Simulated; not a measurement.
# InCl (SMILES [Cl][In]): CCSD(T)/def2-TZVPPD (core potential)

Aim: the electronic atomisation energy of InCl at CCSD(T)/def2-TZVPPD (core potential), from 3 runs. 

The results are computed with an electronic-structure code.

26 further runs of the same task are left out: 26 set aside as unsound or not needed.

## 1. The system as given

InCl: 2 atoms, total charge 0, spin state singlet. As SMILES, `[Cl][In]`. The coordinates come from a PBE0-D4/def2-TZVP relaxation.

Bond lengths: Cl1–In2 2.414 Å.

## 2. A single-point energy at CCSD(T)/def2-TZVPPD (core potential)

The input, run.yaml:

```yaml
crystal:
  periodic: [false, false, false]
  atoms:
    - {symbol: Cl, position_ang: [0.000000, -0.000000, -0.013930]}
    - {symbol: In, position_ang: [-0.000000, 0.000000, 2.399590]}
basis:
  gaussian:
    orbitals: def2-TZVPPD.json
correlation:
  method: ccsd_t
  frozen_orbitals: {Cl: 5, In: 4}
accuracy: high
scf:
  omitted_lower_state_checks: [cluster_reference, increment]
```

The basis set def2-TZVPPD is read from a file made from the Basis Set Exchange's data (not shown).

On the command line:

```
$ dft run run.yaml --threads 1 --pin off --max-ram 3480MiB --events-out events.jsonl --progress --plain --runs-dir runs
```

Standard output:

```text
Warning: RAYON_NUM_THREADS=1 ignored (pool sized by the plan → 1); use --threads N
Functional definition: HF
  name "HF"
  exchange = exact_x
  correlation = 0
these checks for a lower state are left out or cut short: cluster_reference, increment
1648 factors; integrals over basis functions are off by at most 3.5e-9 eV
mean field evaluation 1: about -17654.0936 eV, gradient 1.6e1 eV
mean field evaluation 2: about -17654.1162 eV, gradient 1.6e1 eV
mean field evaluation 4: about -17655.0735 eV, gradient 1.3e0 eV
mean field evaluation 8: about -17655.0895 eV, gradient 1.4e-4 eV
mean field evaluation 16: about -17655.0895 eV, gradient 1.5e-8 eV
mean field -17655.08950739 eV, -648.8125723472 hartree, gradient 1.5e-8 eV, S^2 0.000000; 0 other end points of the search recorded, 0 dependent functions left out
9 core orbitals not correlated: weight in the atoms' cores, before any rotation towards them, 1.000 or more for the frozen orbitals, at most 0.000 for the correlated occupied ones
reference -17655.08950739 eV, -648.8125723472 hartree; 10, 10 occupied and 88, 88 virtual orbitals, 1648 factors
second order -12.42055084 eV of doubles, -0.00000000 eV of singles
cycle   1  -12.32903719 eV  change    9.2e-2 eV  update   8.5e-2
cycle   2  -12.62399888 eV  change   -2.9e-1 eV  update   2.4e-2
cycle   3  -12.66470884 eV  change   -4.1e-2 eV  update   1.3e-2
cycle   4  -12.65736294 eV  change    7.3e-3 eV  update   3.3e-3
cycle   5  -12.65490928 eV  change    2.5e-3 eV  update   1.5e-3
cycle   6  -12.65514639 eV  change   -2.4e-4 eV  update   4.9e-4
cycle   7  -12.65511778 eV  change    2.9e-5 eV  update   1.8e-4
cycle   8  -12.65511169 eV  change    6.1e-6 eV  update   5.8e-5
cycle   9  -12.65512390 eV  change   -1.2e-5 eV  update   1.9e-5
cycle  10  -12.65512048 eV  change    3.4e-6 eV  update   5.5e-6
cycle  11  -12.65511978 eV  change    7.0e-7 eV  update   2.0e-6
cycle  12  -12.65512124 eV  change   -1.5e-6 eV  update   7.2e-7
cycle  13  -12.65512117 eV  change    7.1e-8 eV  update   2.1e-7
cycle  14  -12.65512126 eV  change   -9.1e-8 eV  update   7.3e-8
cycle  15  -12.65512126 eV  change   -2.2e-9 eV  update   3.4e-8
cycle  16  -12.65512124 eV  change    1.9e-8 eV  update   2.4e-8
cycle  17  -12.65512148 eV  change   -2.4e-7 eV  update   1.1e-7
cycle  18  -12.65512150 eV  change   -2.2e-8 eV  update   2.9e-8
cycle  19  -12.65512151 eV  change   -2.4e-9 eV  update   9.1e-9
cycle  20  -12.65512150 eV  change   8.6e-10 eV  update   3.3e-9
cycle  21  -12.65512150 eV  change   9.8e-10 eV  update   1.1e-9
perturbative correction -0.46008432 eV, -0.0169077869 hartree
Total energy: -17668.20471322 eV, -649.2945472714 hartree
Checks for a lower state left out: cluster_reference, increment
```

It took 17 s on 1 thread of Arm Neoverse V1, shared host; peak memory 0.57 GiB.

## 3. The Cl atom at the same level

The input, job.yaml:

```yaml
crystal:
  periodic: [false, false, false]
  atoms:
    - {symbol: Cl, position_ang: [0.000000, 0.000000, 0.000000]}
basis:
  gaussian:
    orbitals: def2-TZVPPD.json
magnetization:
  spin_polarized: true
  initial_magnetization: 1
correlation:
  method: ccsd_t
  frozen_orbitals: {Cl: 5}
accuracy: high
scf:
  omitted_lower_state_checks: [cluster_reference, increment]
```

The basis set def2-TZVPPD is read from a file made from the Basis Set Exchange's data (not shown).

Run the same way, it converges to -459.66624 Eh (log not shown).

## 4. The In atom at the same level

The input, in.yaml:

```yaml
crystal:
  periodic: [false, false, false]
  atoms:
    - {symbol: In, position_ang: [0.000000, 0.000000, 0.000000]}
basis:
  gaussian:
    orbitals: def2-TZVPPD.json
magnetization:
  spin_polarized: true
  initial_magnetization: 1
correlation:
  method: ccsd_t
  frozen_orbitals: {In: 4}
accuracy: high
scf:
  omitted_lower_state_checks: [cluster_reference, increment]
```

The basis set def2-TZVPPD is read from a file made from the Basis Set Exchange's data (not shown).

Run the same way, it converges to -189.46283 Eh (log not shown).

## 5. Summary of results

Level: CCSD(T)/def2-TZVPPD (core potential), 9 core orbitals frozen.

```
                                             quantity          value
                               molecule: total energy  -649.29455 Eh
molecule: correlation energy (9 core orbitals frozen)     -482.0 mEh
                             molecule: (T) correction     -16.91 mEh
                              molecule: T1 diagnostic          0.015
                                Cl atom: total energy  -459.66624 Eh
 Cl atom: correlation energy (5 core orbitals frozen)     -189.1 mEh
                              Cl atom: (T) correction      -6.02 mEh
           Cl atom: ⟨S²⟩ of the reference determinant          0.760
                               Cl atom: T1 diagnostic          0.007
                                In atom: total energy  -189.46283 Eh
 In atom: correlation energy (4 core orbitals frozen)     -252.7 mEh
                              In atom: (T) correction      -6.27 mEh
           In atom: ⟨S²⟩ of the reference determinant          0.763
                               In atom: T1 diagnostic          0.015
                        electronic atomisation energy       4.503 eV
```

What this shows: Taking the molecule apart into free atoms costs 4.50 eV (434 kJ/mol), before zero-point energy and without spin-orbit coupling. The triples (molecule) make up 3.5 % of the correlation energy. The triples (Cl atom) make up 3.2 % of the correlation energy. The triples (In atom) make up 2.5 % of the correlation energy.
